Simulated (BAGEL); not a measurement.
**Si2H3F3 (SMILES F[Si](F)(F)[SiH3]): a chain of runs**

We compute a single-point energy (HF/def2-SVP), then a single-point energy (NEVPT2(2,2)/def2-SVP) of Si2H3F3. 

Program for the calculation: BAGEL 1.2.2.

## (1) The molecule

Si2H3F3 has 8 atoms, charge 0, and is taken as a singlet. SMILES: `F[Si](F)(F)[SiH3]`. The Si2–F4 distance was set to 3.638 Å, away from the relaxed value. At this shape a bond of the SMILES string is far longer than usual.

Bond lengths: F1–Si2 1.582 Å, Si2–F3 1.582 Å, Si2–Si5 2.328 Å, Si5–H6 1.484 Å, Si5–H7 1.484 Å, Si5–H8 1.484 Å. Angles: F1–Si2–F3 107.0°, F1–Si2–Si5 111.9°, F3–Si2–Si5 111.9°, Si2–Si5–H6 108.7°, Si2–Si5–H7 108.7°, Si2–Si5–H8 108.7°, H6–Si5–H7 110.2°, H6–Si5–H8 110.2°, H7–Si5–H8 110.2°.

## (2) A single-point energy at HF/def2-SVP (density fitting with svp-jkfit) (run 1)

Input file calc.json:

```json
{ "bagel" : [

{
  "title" : "molecule",
  "basis" : "svp",
  "df_basis" : "svp-jkfit",
  "angstrom" : true,
  "geometry" : [
    { "atom" : "F", "xyz" : [      -0.069042,      -0.715484,       2.989901 ] },
    { "atom" : "Si", "xyz" : [      -0.845142,      -0.645484,       1.613601 ] },
    { "atom" : "F", "xyz" : [      -1.858842,      -1.859484,       1.593001 ] },
    { "atom" : "F", "xyz" : [       1.595600,      -1.255900,      -1.013900 ] },
    { "atom" : "Si", "xyz" : [      -1.930242,       1.395416,       1.332501 ] },
    { "atom" : "H", "xyz" : [      -2.905142,       1.572916,       2.437001 ] },
    { "atom" : "H", "xyz" : [      -0.918942,       2.480816,       1.362301 ] },
    { "atom" : "H", "xyz" : [      -2.632842,       1.385416,       0.025601 ] }
  ]
},

{
  "title" : "hf"
},

{
  "title" : "print",
  "file" : "orbitals.molden",
  "orbitals" : true
}

]}
```

Launch:

```
BAGEL_NUM_THREADS=1 BAGEL calc.json > calc.out
```

The log of the run:

```text
* using 1 threads per process

  ===============================================================
  ===============================================================

  *** Geometry ***

  { "atom" : "F", "xyz" : [     -0.130470,     -1.352069,      5.650094 ] },
  { "atom" : "Si", "xyz" : [     -1.597087,     -1.219788,      3.049264 ] },
  { "atom" : "F", "xyz" : [     -3.512702,     -3.513915,      3.010336 ] },
  { "atom" : "F", "xyz" : [      3.015247,     -2.373307,     -1.915993 ] },
  { "atom" : "Si", "xyz" : [     -3.647629,      2.636954,      2.518062 ] },
  { "atom" : "H", "xyz" : [     -5.489923,      2.972380,      4.605264 ] },
  { "atom" : "H", "xyz" : [     -1.736549,      4.688063,      2.574376 ] },
  { "atom" : "H", "xyz" : [     -4.975350,      2.618057,      0.048379 ] },

  Number of auxiliary basis functions:      541

  Since a DF basis is specified, we compute 2- and 3-index integrals:
    o Being stored without compression. Storage requirement is 0.037 GB

  Number of basis functions:       93
  Number of electrons      :       58

    * METHOD: MOLECULE                             0.30

  *** RHF ***

  === Nuclear Repulsion ===
   270.4847691271

      * DIIS with orbital gradients will be used.

  === RHF iteration (svp) ===
      0       -876.93523894          0.02262414           0.12
      1       -875.86574555          0.03316077           0.11
      2       -877.27357960          0.00925616           0.12
      3       -877.35187539          0.00334750           0.11
      4       -877.37047182          0.00100084           0.12
      5       -877.37662285          0.00072155           0.10
      6       -877.37851704          0.00035956           0.11
      7       -877.37895136          0.00008112           0.10
      8       -877.37896510          0.00002804           0.11
      9       -877.37896648          0.00001355           0.11
     10       -877.37896688          0.00000867           0.11
     11       -877.37896719          0.00000594           0.11
     12       -877.37896756          0.00000324           0.11
     13       -877.37896771          0.00000130           0.11
     14       -877.37896772          0.00000037           0.11
     15       -877.37896773          0.00000011           0.12
     16       -877.37896773          0.00000005           0.12
     17       -877.37896773          0.00000002           0.12
     18       -877.37896773          0.00000001           0.11
    * SCF iteration converged.

    * Permanent dipole moment:
           (    3.392600,    -2.047167,    -2.670916) a.u.

    * METHOD: HF                                   2.34

    * METHOD: PRINT                                0.02

  ===============================================================
```

Run time: 2.8 s. Hardware: 1 thread of Arm Neoverse V1, shared host; peak memory 0.15 GiB.

## (3) The energy at NEVPT2(2,2)/def2-SVP (density fitting with svp-jkfit) (run 2)

Input file calc.json:

```json
{ "bagel": [

{
  "title": "molecule",
  "basis": "svp",
  "df_basis": "svp-jkfit",
  "angstrom": true,
  "geometry": [
    { "atom": "F", "xyz": [      -0.069042,      -0.715484,       2.989901 ] },
    { "atom": "Si", "xyz": [      -0.845142,      -0.645484,       1.613601 ] },
    { "atom": "F", "xyz": [      -1.858842,      -1.859484,       1.593001 ] },
    { "atom": "F", "xyz": [       1.595600,      -1.255900,      -1.013900 ] },
    { "atom": "Si", "xyz": [      -1.930242,       1.395416,       1.332501 ] },
    { "atom": "H", "xyz": [      -2.905142,       1.572916,       2.437001 ] },
    { "atom": "H", "xyz": [      -0.918942,       2.480816,       1.362301 ] },
    { "atom": "H", "xyz": [      -2.632842,       1.385416,       0.025601 ] }
  ]
},

{
  "title": "hf"
},

{
  "title": "casscf",
  "nstate": 1,
  "nact": 2,
  "nclosed": 28,
  "nspin": 0,
  "active": [29, 30],
  "maxiter": 200,
  "natocc": true
},

{
  "title": "nevpt2",
  "nstate": 1,
  "nact": 2,
  "nclosed": 28,
  "nspin": 0,
  "active": [29, 30],
  "maxiter": 200,
  "natocc": true,
  "ncore": 13
},

{
  "title": "print",
  "file": "orbitals.molden",
  "orbitals": true
}

]}
```

Launch:

```
BAGEL_NUM_THREADS=1 BAGEL calc.json > calc.out
```

The log of the run:

```text
* using 1 threads per process

  ===============================================================
  ===============================================================

  *** Geometry ***

  { "atom" : "F", "xyz" : [     -0.130470,     -1.352069,      5.650094 ] },
  { "atom" : "Si", "xyz" : [     -1.597087,     -1.219788,      3.049264 ] },
  { "atom" : "F", "xyz" : [     -3.512702,     -3.513915,      3.010336 ] },
[... 4 lines of this table left out ...]
  { "atom" : "H", "xyz" : [     -4.975350,      2.618057,      0.048379 ] },

  Number of auxiliary basis functions:      541

  Since a DF basis is specified, we compute 2- and 3-index integrals:
    o Being stored without compression. Storage requirement is 0.037 GB

  Number of basis functions:       93
  Number of electrons      :       58

    * METHOD: MOLECULE                             0.30

  *** RHF ***

[... 11 lines left out ...]
    * SCF iteration converged.
[... 1 line left out ...]
    * Permanent dipole moment:
[... 27 lines left out ...]
    * Second-order optimization converged. *

     guess   0:   closed 1.                   open ..

  === FCI iteration ===

      0  0      -877.29596698     1.42e-01      0.00
      1  0      -877.45593569     4.97e-02      0.00
      2  0 *    -877.49189497     3.70e-16      0.00

     * ci vector, state   0, <S^2> = 0.0000
       2.     0.7882426623
       .2    -0.6153645304

    * METHOD: CASSCF                              10.21

    * freezing 13 orbitals

  === DF-NEVPT2 calculation ===

    * 3-index integral transformation done
    * assembly done

      NEVPT2 correlation energy:   -0.6892814001      0.26

          (+0)     -0.6005900870
          (+0)'    -0.0129015645
          (+1)     -0.0228383299
          (+1)'    -0.0000000000
          (+2)     -0.0000981245
          (-1)     -0.0526632759
          (-1)'     0.0000000000
          (-2)     -0.0001900183

      NEVPT2 total energy:       -878.1811763750

    * METHOD: NEVPT2                               0.47

    * METHOD: PRINT                                0.02

  ===============================================================
```

It took 14 s on 1 thread of Arm Neoverse V1, shared host; peak memory 0.15 GiB.

## (4) Summary of results

| quantity | value |
| --- | --- |
| run 1, HF/def2-SVP: total energy | -877.37897 Eh |
| run 1, HF/def2-SVP: dipole moment | 12.15 D |
| run 1, HF/def2-SVP: HOMO energy | -8.73 eV |
| run 1, HF/def2-SVP: LUMO energy | -2.46 eV |
| run 1, HF/def2-SVP: HOMO–LUMO gap | 6.28 eV |
| run 2, NEVPT2(2,2)/def2-SVP: total energy | -878.18118 Eh |

In words: One bond (run 1, HF/def2-SVP) is far stretched, which a spin-restricted single reference describes badly; a broken-symmetry solution may lie lower.
